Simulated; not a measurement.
# B2O: a trial structure relaxed, part 3 of 3

Aim: relax B2O from this start, Ti2Pd type (I4/mmm, No. 139), and see where it ends.

DFT PBE, scalar-relativistic, plane waves, PAW.

## (5) Changing settings: occupations.method cold, occupations.width 0.005, dr2_threshold 1.0e-06

input.yaml reads:

```yaml
crystal:
  lattice:
    - [-1.157285794, 1.157285794, 3.6266245932]
    - [1.157285794, -1.157285794, 3.6266245932]
    - [1.157285794, 1.157285794, -3.6266245932]
  atoms:
    - { symbol: B, position: [0.3169730716, 0.3169730716, 0.0] }
    - { symbol: B, position: [0.6830269284, 0.6830269284, 0.0] }
    - { symbol: O, position: [0.0, 0.0, 0.0] }
basis:
  ecutwfc: 420
kpoints:
  mp_grid: { grid: [28, 28, 28] }
hamiltonian:
  xc: pbe
scf:
  occupations: { method: cold, width: 0.005 }
  convergence: { dr2_threshold: 1.0e-06 }
output:
  forces: true
  eigenvalues: true
  stress: true
```

Run with:

```console
$ dft run input.yaml --threads 1 --pin off --max-ram 2560MiB --backend cpu --events-out ev --progress --plain --runs-dir out
```

What it wrote (excerpt; [...] marks lines left out):

```text
Warning: scf.convergence.dr2_threshold = 1e-6 eV is looser than this run's default, which is 1e-7 eV or tighter. The error in the forces grows as the threshold's square root, so leave the key out unless less accurate forces are enough
Warning: output.stress: scf.convergence.dr2_threshold = 1e-6 eV is looser than the 3e-10 eV advised for a printed stress (1e-10 eV for each atom of the cell: 3). What an SCF threshold leaves in a stress goes as its square root, and in the free energy as the threshold itself, and one [...]
Warning: RAYON_NUM_THREADS=1 ignored (pool sized by the plan → 1); use --threads N
[...]
Pseudopotentials: kind: paw
[...]
Free energy (F): -872.932143 eV
[...]
E sigma→0 (E₀):  -872.932142 eV
Entropy (-TS):   -0.000001 eV (-0.000 meV/atom)
Fermi energy:    12.009568 eV
[...]
--- Forces (eV/Å), atoms counted from 1 ---
  atom   1  B     -0.00000000     0.00000000    -0.00069959
  atom   2  B      0.00000000     0.00000000     0.00069959
  atom   3  O     -0.00000000    -0.00000000     0.00000000
[...]
--- Stress (GPa, compression-positive) ---
        0.076683      -0.000000       0.000000
       -0.000000       0.076683       0.000000
        0.000000       0.000000      -0.187393
  P = ⅓ Tr σ = -0.0113 GPa (-0.113 kbar)
--- Band table (eV; the first three rows and the last of 1639) ---
  k-point 0: bands = ["-10.1123", "-0.8453", "2.4331", "10.2012", "10.2012", "14.1877", "14.4111", "14.4111", "16.7457", "24.5979"]
[...]
```

It took 9.8 s on 1 thread of Intel Xeon 6975P-C (Granite Rapids), shared host; peak memory 0.65 GiB.

| run | ending | energy change | pressure (GPa) | gap (eV) | force (eV/Å) | cycles | time |
| --- | --- | --- | --- | --- | --- | --- | --- |
| step 4 | converged | 0 | 0.0 | 0.00 | 0.00 | - | 68 s |
| variant | converged | 0.0 meV/atom (σ→0) | 0.0 | 0.00 | 0.00 | 5 | 9.8 s |

Changing the smearing and convergence setting leaves the energy as it was (0.0 meV/atom).

## (6) What came out

What follows sums up all 3 parts.

Formation energies count from the elements, computed with the same settings in runs not shown here.

Rows marked E are candidates relaxed earlier by the same steps.

| candidate | start | space group at the end | atoms | volume (Å³/atom) | energy above the lowest (meV/atom) | gap on the mesh (eV) | formation energy (eV/atom) |
| --- | --- | --- | --- | --- | --- | --- | --- |
| A | Ti2Pd type (I4/mmm, No. 139) | I4/mmm | 3 | 6.48 | 0.0 | 0.00 | +1.288 |
| E1 | anti-fluorite type (Fm-3m, No. 225) | Fm-3m | 3 | 10.02 | 1023.2 | 0.00 | +2.312 |
| E2 | anti-beta-cristobalite type (Fd-3m, No. 227) | Fd-3m | 6 | 14.05 | 1064.4 | 0.00 | +2.353 |

In words: The lowest is A, in I4/mmm; E1 follows 1023 meV/atom higher. Other structures, not tried here, may lie lower. The lowest formation energy here, +1.29 eV/atom, is positive, so the elements lie lower than the structures tried; another structure of the compound can lie lower. The final runs have no spin polarisation, so no magnetic state was tried and one may lie lower.
